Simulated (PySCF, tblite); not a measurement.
# C2H2F2O2: Lewis adducts, NMR shifts, part 2 of 3

tblite 0.8.0 and PySCF 2.14.0. Atoms count from 0. Earlier steps stand in the parts before.

### Step 10. Harmonic vibrations (C₂H₃F₂O₂−): PBE0-D3(BJ)/ma-def2-SVP

The job: settings as JSON, then the geometry in Å.

```
{"job": {"xc": "PBE0", "basis": "ma-def2-SVP", "d3": "d3bj", "grid": 2, "kind": "hessian"}, "charge": -1, "multiplicity": 1}
O      0.043113     1.572525    -0.769505
C      0.558132     0.498602    -0.250203
O      1.034472    -0.447898    -1.274091
C     -0.468715    -0.308480     0.564035
F     -0.863355     0.386167     1.676319
F      0.019553    -1.500746     1.047102
H      0.751044     0.042211    -2.057272
H     -1.365828    -0.524345    -0.042346
H      1.450295     0.640610     0.434446
```

Standard output:

```text
coarse grid: 8376 points
cycle   1  E = -427.1298646321  dE =  7.502e-01  |g| = 1.119e+00  |ddm| = 3.213e+00
cycle   2  E = -426.2151541503  dE =  9.147e-01  |g| = 2.302e+00  |ddm| = 2.336e+01
cycle   3  E = -427.3419343883  dE = -1.127e+00  |g| = 4.174e-01  |ddm| = 2.260e+01
cycle   4  E = -427.3729450988  dE = -3.101e-02  |g| = 1.427e-01  |ddm| = 7.896e-01
cycle   5  E = -427.3764043785  dE = -3.459e-03  |g| = 3.383e-02  |ddm| = 1.617e-01
cycle   6  E = -427.3765855779  dE = -1.812e-04  |g| = 1.300e-02  |ddm| = 5.081e-02
cycle   7  E = -427.3766157045  dE = -3.013e-05  |g| = 1.883e-03  |ddm| = 1.744e-02
cycle   8  E = -427.3766163235  dE = -6.190e-07  |g| = 6.536e-04  |ddm| = 5.499e-03
final grid: 84160 points
cycle   9  E = -427.4458662642  dE = -1.939e-05  |g| = 1.027e-02  |ddm| = 3.613e-02
cycle  10  E = -427.4458379653  dE =  2.830e-05  |g| = 1.615e-02  |ddm| = 3.055e-02
cycle  11  E = -427.4458855694  dE = -4.760e-05  |g| = 1.139e-03  |ddm| = 2.297e-02
cycle  12  E = -427.4458858155  dE = -2.461e-07  |g| = 3.124e-04  |ddm| = 2.599e-03
cycle  13  E = -427.4458858322  dE = -1.669e-08  |g| = 1.056e-04  |ddm| = 6.037e-04
cycle  14  E = -427.4458858345  dE = -2.288e-09  |g| = 2.741e-05  |ddm| = 1.875e-04
cycle  15  E = -427.4458858346  dE = -1.191e-10  |g| = 1.161e-05  |ddm| = 4.668e-05
cycle  16  E = -427.4458858346  dE = -2.842e-11  |g| = 1.020e-06  |ddm| = 1.549e-05
converged SCF energy = -427.4458858346

mode    cm-1
  1      94.6
  2     211.3
  3     321.5
  4     368.7
  5     429.6
  6     477.6
  7     529.8
  8     607.6
  9     887.5
 10    1047.7
 11    1069.9
 12    1125.4
 13    1176.6
 14    1273.3
 15    1292.4
 16    1325.6
 17    1346.3
 18    1472.8
 19    2726.3
 20    3090.9
 21    3830.2
ZPE 147.773  H(298)-E 165.854  G(298)-E 69.756 kJ/mol  S 322.31 J/(mol K)
```

It took 2.5 min on 1 thread of Arm Neoverse V1, shared host; peak memory 1.7 GiB.

Zero-point energy 147.77 kJ/mol (xTB gave 137.26).

### Step 11. Single point (C2H3F2O2−): wB97X-D3(BJ)/ma-def2-TZVP

Geometry: PBE0-D3(BJ)/ma-def2-SVP.

Settings changed since step 10:

```diff
@@ -1,2 +1,2 @@
-{"job": {"xc": "PBE0", "basis": "ma-def2-SVP", "d3": "d3bj", "grid": 2, "kind": "hessian"}, "charge": -1, "multiplicity": 1}
+{"job": {"kind": "sp", "xc": "wB97X", "basis": "ma-def2-TZVP", "d3": "d3bj", "grid": 2}, "charge": -1, "multiplicity": 1}
 O      0.043113     1.572525    -0.769505
```

Standard output:

```text
coarse grid: 8376 points
cycle   1  E = -428.1275700264  dE =  8.506e-01  |g| = 1.283e+00  |ddm| = 2.151e+00
cycle   2  E = -427.9947525409  dE =  1.328e-01  |g| = 1.622e+00  |ddm| = 4.479e+00
cycle   3  E = -428.4258877583  dE = -4.311e-01  |g| = 1.368e-01  |ddm| = 3.467e+00
cycle   4  E = -428.4281588482  dE = -2.271e-03  |g| = 8.011e-02  |ddm| = 1.499e-01
cycle   5  E = -428.4292389412  dE = -1.080e-03  |g| = 9.944e-03  |ddm| = 1.072e-01
cycle   6  E = -428.4292649962  dE = -2.606e-05  |g| = 2.678e-03  |ddm| = 2.713e-02
cycle   7  E = -428.4292669405  dE = -1.944e-06  |g| = 1.529e-03  |ddm| = 8.743e-03
final grid: 84160 points
cycle   8  E = -428.4368584174  dE = -6.575e-05  |g| = 8.711e-03  |ddm| = 3.200e-02
cycle   9  E = -428.4368572238  dE =  1.194e-06  |g| = 9.027e-03  |ddm| = 1.060e-02
cycle  10  E = -428.4368687331  dE = -1.151e-05  |g| = 5.352e-04  |ddm| = 5.625e-03
cycle  11  E = -428.4368687873  dE = -5.413e-08  |g| = 2.877e-04  |ddm| = 1.143e-03
cycle  12  E = -428.4368688032  dE = -1.600e-08  |g| = 9.250e-05  |ddm| = 4.953e-04
cycle  13  E = -428.4368688054  dE = -2.185e-09  |g| = 3.158e-05  |ddm| = 2.355e-04
converged SCF energy = -428.4368688054
```

It took 13 s on 1 thread of Arm Neoverse V1, shared host; peak memory 0.96 GiB.

### Step 12. Geometry optimisation with GFN2-xTB

This step treats C₂H₂F₃O₂−, `[O-][C@@](O)(F)C(F)F`.

The job: settings as JSON, then the geometry in Å.

```
{"job": {"kind": "relax", "xc": "GFN2-xTB", "basis": "xTB"}, "charge": -1, "multiplicity": 1}
O     -0.110900     1.256000    -1.170300
C      0.006100     0.227400    -0.618900
O      0.254000    -0.959100    -1.178000
C     -0.119300     0.104100     0.908100
F      0.398100     1.179500     1.518800
F      0.517800    -0.996300     1.384700
H      0.262900    -0.797500    -2.150600
H     -1.173600     0.022200     1.208700
F      1.384000     0.346100    -0.571500
```

Standard output:

```text
step      E/eV     max force
  0    -754.97550   12.388
  1    -757.49257    5.744
  2    -758.20673    2.419
  3    -758.43342    2.130
  4    -758.51275    0.734
  5    -758.53778    0.485
  6    -758.55354    0.370
  7    -758.56730    0.488
  8    -758.58346    0.468
  9    -758.59550    0.510
 10    -758.60629    0.399
 11    -758.61668    0.355
 12    -758.62587    0.328
 13    -758.63022    0.158
 14    -758.63147    0.071
 15    -758.63196    0.061
 16    -758.63244    0.065
 17    -758.63301    0.078
 18    -758.63348    0.055
 19    -758.63385    0.065
 20    -758.63422    0.059
 21    -758.63466    0.068
 22    -758.63519    0.067
 23    -758.63573    0.063
 24    -758.63620    0.061
 25    -758.63654    0.052
 26    -758.63675    0.040
 27    -758.63687    0.029
 28    -758.63698    0.029
 29    -758.63709    0.039
 30    -758.63721    0.039
 31    -758.63735    0.040
 32    -758.63751    0.051
 33    -758.63770    0.048
 34    -758.63786    0.042
 35    -758.63796    0.028
 36    -758.63803    0.026
 37    -758.63811    0.034
 38    -758.63821    0.035
 39    -758.63830    0.032
 40    -758.63835    0.022
 41    -758.63838    0.023
 42    -758.63842    0.022
 43    -758.63848    0.029
 44    -758.63856    0.029
 45    -758.63865    0.030
 46    -758.63877    0.035
 47    -758.63892    0.042
 48    -758.63910    0.043
 49    -758.63925    0.038
 50    -758.63935    0.027
 51    -758.63942    0.025
 52    -758.63949    0.033
 53    -758.63954    0.022
 54    -758.63956    0.007
```

Along the way: (not every step is listed)

| step | energy from step 0 (eV) | largest force (eV/Å) |
| --- | --- | --- |
| 0 | 0.0000 | 12.3877 |
| 1 | -2.5171 | 5.7441 |
| 2 | -3.2312 | 2.4187 |
| 3 | -3.4579 | 2.1299 |
| 4 | -3.5372 | 0.7344 |
| 5 | -3.5623 | 0.4846 |
| 6 | -3.5780 | 0.3698 |
| 7 | -3.5918 | 0.4881 |
| 8 | -3.6080 | 0.4679 |
| 12 | -3.6504 | 0.3276 |
| 16 | -3.6569 | 0.0646 |
| 20 | -3.6587 | 0.0588 |
| 24 | -3.6607 | 0.0609 |
| 28 | -3.6615 | 0.0293 |
| 32 | -3.6620 | 0.0513 |
| 36 | -3.6625 | 0.0260 |
| 40 | -3.6628 | 0.0223 |
| 44 | -3.6631 | 0.0288 |
| 48 | -3.6636 | 0.0435 |
| 49 | -3.6637 | 0.0380 |
| 50 | -3.6639 | 0.0273 |
| 51 | -3.6639 | 0.0251 |
| 52 | -3.6640 | 0.0327 |
| 53 | -3.6640 | 0.0225 |
| 54 | -3.6641 | 0.0070 |

Distances of close pairs at the start and the end, largest changes first:

| bond | before (Å) | after (Å) | change (Å) |
| --- | --- | --- | --- |
| C1–F8 | 1.384 | 1.534 | +0.150 |
| C1–O2 | 1.335 | 1.419 | +0.084 |
| O0–C1 | 1.173 | 1.234 | +0.061 |
| C1–C3 | 1.537 | 1.561 | +0.023 |
| O2–H6 | 0.986 | 0.964 | -0.022 |
| C3–F4 | 1.341 | 1.358 | +0.017 |
| C3–F5 | 1.358 | 1.361 | +0.003 |
| C3–H7 | 1.099 | 1.101 | +0.001 |

The final coordinates are the input of the step that follows.

### Step 13. Vibrational analysis with GFN2-xTB

The job: settings as JSON, then the geometry in Å.

```
{"job": {"kind": "ir", "xc": "GFN2-xTB", "basis": "xTB"}, "charge": -1, "multiplicity": 1}
O     -0.257224     1.276893    -1.174634
C      0.250311     0.302038    -0.612908
O      0.031743    -0.980431    -1.179949
C     -0.083694     0.096842     0.897561
F      0.219631     1.184263     1.652423
F      0.555367    -0.947283     1.493008
H      0.086057    -0.837922    -2.131892
H     -1.165855    -0.081532     0.991832
F      1.782909     0.369536    -0.604597
```

Standard output:

```text
mode    cm-1     km/mol
  1      50.6      0.89
  2     171.6      2.28
  3     196.3      1.47
  4     296.8     47.61
  5     348.9     12.49
  6     374.7     22.23
  7     441.9     43.84
  8     516.4     30.57
  9     531.5      7.60
 10     587.1    285.07
 11     660.2    127.18
 12     849.3     72.23
 13     936.3    397.53
 14    1035.8    184.67
 15    1102.4     85.25
 16    1187.1     77.99
 17    1270.2     12.16
 18    1274.5     35.47
 19    1553.5    689.16
 20    2903.5     86.34
 21    3549.8      7.41
ZPE 118.660  H(298)-E 139.933  G(298)-E 36.708 kJ/mol  S 346.22 J/(mol K)
```

Which atoms move in the most intense modes:

| cm⁻¹ | km/mol | atoms |
| --- | --- | --- |
| 587 | 285.1 | C3 32 %, C1 25 %, O0 11 % |
| 660 | 127.2 | C1 27 %, O0 24 %, O2 23 %, H6 12 % |
| 936 | 397.5 | C1 58 %, O2 26 % |
| 1036 | 184.7 | C3 64 %, F5 20 % |
| 1102 | 85.2 | C3 45 %, F4 20 %, H7 19 % |
| 1187 | 78.0 | H6 63 %, C1 17 % |
| 1554 | 689.2 | C1 59 %, O0 38 % |
| 2904 | 86.3 | H7 94 % |

### Step 14. Geometry optimisation at PBE0-D3(BJ)/ma-def2-SVP

This step treats C₂H₂F₃O₂−, `[O-][C@@](O)(F)C(F)F`.

Settings changed since step 13:

```diff
@@ -1,2 +1,2 @@
-{"job": {"kind": "ir", "xc": "GFN2-xTB", "basis": "xTB"}, "charge": -1, "multiplicity": 1}
+{"job": {"xc": "PBE0", "basis": "ma-def2-SVP", "d3": "d3bj", "grid": 1, "kind": "geom"}, "charge": -1, "multiplicity": 1}
 O     -0.257224     1.276893    -1.174634
```

Standard output:

```text
step   0  E = -526.55969984  max force = 0.016620
step   1  E = -526.55997191  max force = 0.027421
step   2  E = -526.56208465  max force = 0.006502
step   3  E = -526.56224709  max force = 0.002212
step   4  E = -526.56225075  max force = 0.000337
optimisation converged
```

Run time: 29 s. Hardware: 1 thread of Arm Neoverse V1, shared host.

The steps of the relaxation:

| step | energy from step 0 (eV) | largest force component (eV/Å) |
| --- | --- | --- |
| 0 | 0.0000 | 0.8546 |
| 1 | -0.0074 | 1.4100 |
| 2 | -0.0649 | 0.3343 |
| 3 | -0.0693 | 0.1137 |
| 4 | -0.0694 | 0.0173 |

Distances of close pairs at the start and the end, largest changes first:

| bond | before (Å) | after (Å) | change (Å) |
| --- | --- | --- | --- |
| C1–F8 | 1.534 | 1.475 | -0.059 |
| O0–C1 | 1.234 | 1.258 | +0.024 |
| C1–C3 | 1.561 | 1.546 | -0.014 |
| C1–O2 | 1.419 | 1.429 | +0.010 |
| C3–F5 | 1.361 | 1.367 | +0.005 |
| C3–H7 | 1.101 | 1.104 | +0.003 |
| C3–F4 | 1.358 | 1.360 | +0.002 |
| O2–H6 | 0.964 | 0.965 | +0.001 |

The next job starts from the end point, and lists it.

| at the end point | value |
| --- | --- |
| point group (found at 0.08 Å tolerance) | C1 |
| rotational constants (GHz, main isotopes) | 3.675, 2.385, 2.034 |

### Step 15. Harmonic vibrations (C₂H₂F₃O₂−): PBE0-D3(BJ)/ma-def2-SVP

The job: settings as JSON, then the geometry in Å.

```
{"job": {"xc": "PBE0", "basis": "ma-def2-SVP", "d3": "d3bj", "grid": 2, "kind": "hessian"}, "charge": -1, "multiplicity": 1}
O      0.715517     1.503838    -0.673126
C      0.634558     0.412881    -0.051528
O      1.458288    -0.638125    -0.561518
C     -0.788962    -0.185529     0.027090
F     -1.651946     0.662365     0.648152
F     -0.866882    -1.369433     0.705595
H      2.037336    -0.136604    -1.148013
H     -1.162368    -0.360672    -0.997032
F      1.033953     0.502165     1.365327
```

Standard output:

```text
coarse grid: 8848 points
cycle   1  E = -526.2183486374  dE =  9.413e-01  |g| = 1.186e+00  |ddm| = 3.334e+00
cycle   2  E = -525.7397218947  dE =  4.786e-01  |g| = 1.993e+00  |ddm| = 5.207e+00
cycle   3  E = -526.4660869401  dE = -7.264e-01  |g| = 2.682e-01  |ddm| = 4.297e+00
cycle   4  E = -526.4780767868  dE = -1.199e-02  |g| = 9.696e-02  |ddm| = 4.227e-01
cycle   5  E = -526.4797181025  dE = -1.641e-03  |g| = 1.277e-02  |ddm| = 1.077e-01
cycle   6  E = -526.4797477065  dE = -2.960e-05  |g| = 4.568e-03  |ddm| = 2.190e-02
cycle   7  E = -526.4797512334  dE = -3.527e-06  |g| = 1.090e-03  |ddm| = 5.704e-03
final grid: 90392 points
cycle   8  E = -526.5622406736  dE = -2.818e-05  |g| = 1.006e-02  |ddm| = 4.085e-02
cycle   9  E = -526.5622158671  dE =  2.481e-05  |g| = 1.555e-02  |ddm| = 2.396e-02
cycle  10  E = -526.5622586607  dE = -4.279e-05  |g| = 1.206e-03  |ddm| = 1.617e-02
cycle  11  E = -526.5622589107  dE = -2.500e-07  |g| = 3.578e-04  |ddm| = 1.729e-03
cycle  12  E = -526.5622589339  dE = -2.318e-08  |g| = 6.072e-05  |ddm| = 4.736e-04
cycle  13  E = -526.5622589346  dE = -7.021e-10  |g| = 2.337e-05  |ddm| = 9.378e-05
cycle  14  E = -526.5622589347  dE = -9.277e-11  |g| = 7.327e-06  |ddm| = 2.792e-05
converged SCF energy = -526.5622589347

mode    cm-1
  1      87.2
  2     217.1
  3     233.1
  4     340.6
  5     379.9
  6     401.8
  7     496.6
  8     560.7
  9     576.7
 10     684.6
 11     709.2
 12     960.1
 13    1053.6
 14    1090.7
 15    1178.7
 16    1257.9
 17    1349.5
 18    1371.2
 19    1571.3
 20    3089.7
 21    3859.0
ZPE 128.414  H(298)-E 148.242  G(298)-E 47.880 kJ/mol  S 336.62 J/(mol K)
```

Wall time 3.4 min (1 thread of Arm Neoverse V1, shared host); peak memory 2.2 GiB.

Zero-point energy 128.41 kJ/mol (xTB gave 118.66).

### Step 16. Single point (C₂H₂F₃O₂−): wB97X-D3(BJ)/ma-def2-TZVP

Geometry: PBE0-D3(BJ)/ma-def2-SVP.

Settings changed since step 15:

```diff
@@ -1,2 +1,2 @@
-{"job": {"xc": "PBE0", "basis": "ma-def2-SVP", "d3": "d3bj", "grid": 2, "kind": "hessian"}, "charge": -1, "multiplicity": 1}
+{"job": {"kind": "sp", "xc": "wB97X", "basis": "ma-def2-TZVP", "d3": "d3bj", "grid": 2}, "charge": -1, "multiplicity": 1}
 O      0.715517     1.503838    -0.673126
```

Standard output:

```text
coarse grid: 8848 points
cycle   1  E = -527.4132637467  dE =  1.067e+00  |g| = 1.382e+00  |ddm| = 2.208e+00
cycle   2  E = -527.3228938296  dE =  9.037e-02  |g| = 1.671e+00  |ddm| = 1.741e+00
cycle   3  E = -527.7466362383  dE = -4.237e-01  |g| = 1.067e-01  |ddm| = 9.134e-01
cycle   4  E = -527.7478554562  dE = -1.219e-03  |g| = 7.157e-02  |ddm| = 1.207e-01
cycle   5  E = -527.7487056791  dE = -8.502e-04  |g| = 1.183e-02  |ddm| = 5.216e-02
cycle   6  E = -527.7487364109  dE = -3.073e-05  |g| = 3.924e-03  |ddm| = 1.569e-02
cycle   7  E = -527.7487397688  dE = -3.358e-06  |g| = 1.545e-03  |ddm| = 5.333e-03
final grid: 90392 points
cycle   8  E = -527.7611321262  dE = -8.520e-05  |g| = 7.336e-03  |ddm| = 3.800e-02
cycle   9  E = -527.7611311492  dE =  9.771e-07  |g| = 7.565e-03  |ddm| = 6.704e-03
cycle  10  E = -527.7611389780  dE = -7.829e-06  |g| = 7.801e-04  |ddm| = 3.686e-03
cycle  11  E = -527.7611390664  dE = -8.845e-08  |g| = 3.503e-04  |ddm| = 5.904e-04
cycle  12  E = -527.7611390860  dE = -1.958e-08  |g| = 8.384e-05  |ddm| = 2.790e-04
cycle  13  E = -527.7611390876  dE = -1.551e-09  |g| = 2.782e-05  |ddm| = 9.589e-05
converged SCF energy = -527.7611390876
```

It took 13 s on 1 thread of Arm Neoverse V1, shared host; peak memory 1 GiB.

### Step 17. Lewis adducts: wB97X-D3(BJ)/ma-def2-TZVP

This step combines the energies above: geometries from PBE0-D3(BJ)/ma-def2-SVP, zero-point and thermal terms from PBE0-D3(BJ)/ma-def2-SVP.

The job: settings as JSON, then the geometry in Å.

```
{"job": {"kind": "la", "atoms": [1], "partners": ["H-", "F-"], "geom": {"xc": "PBE0", "basis": "ma-def2-SVP", "d3": "d3bj", "grid": 1}, "hess": 1, "level": {"xc": "wB97X", "basis": "ma-def2-TZVP", "d3": "d3bj"}}, "charge": 0, "multiplicity": 1}
O     -0.127138     1.262139    -1.165028
C      0.016848     0.218756    -0.595911
O      0.236576    -0.951500    -1.181229
C     -0.116801     0.089431     0.928739
F      0.401341     1.183380     1.507469
F      0.528794    -0.994541     1.393439
H      0.262503    -0.803294    -2.139593
H     -1.185001     0.013152     1.203634
```

Output (the driver's rows laid out field by field):

```text
Lewis adducts, wB97X-D3(BJ)/ma-def2-TZVP // PBE0-D3(BJ)/ma-def2-SVP

row 1
  formula                 C2H3F2O2
  charge                  -1
  multiplicity            1
  smiles                  [O-][C@H](O)C(F)F
  kept                    yes
  pieces                  1
  point_group             C1
  partner                 H-
  start_atom              1
  bound_to                1 C 1.134
  nearest                 1 C 1.134
  parent_bonds_kept       yes
  electronic              240.86
  enthalpy                224.32
  free_energy             193.07
  partner_charge          0.03

row 2
  formula                 C2H2F3O2
  charge                  -1
  multiplicity            1
  smiles                  [O-][C@@](O)(F)C(F)F
  kept                    yes
  pieces                  1
  point_group             C1
  partner                 F-
  start_atom              1
  bound_to                1 C 1.475
  nearest                 1 C 1.475
  parent_bonds_kept       yes
  electronic              141.59
  enthalpy                142.66
  free_energy             104.76
  partner_charge          -0.46
```

Wall time 9.9 min (1 thread of Arm Neoverse V1, shared host).

Some single points behind these values are not shown above.

Energy given off on binding (kJ/mol, gas phase, 298 K for the thermal columns):

| partner | nearest atom | electronic | enthalpy | free energy |
| --- | --- | --- | --- | --- |
| H- | C1, 1.13 Å | 240.9 | 224.3 | 193.1 |
| F- | C1, 1.48 Å | 141.6 | 142.7 | 104.8 |

(Part 2 of 3 ends here.)
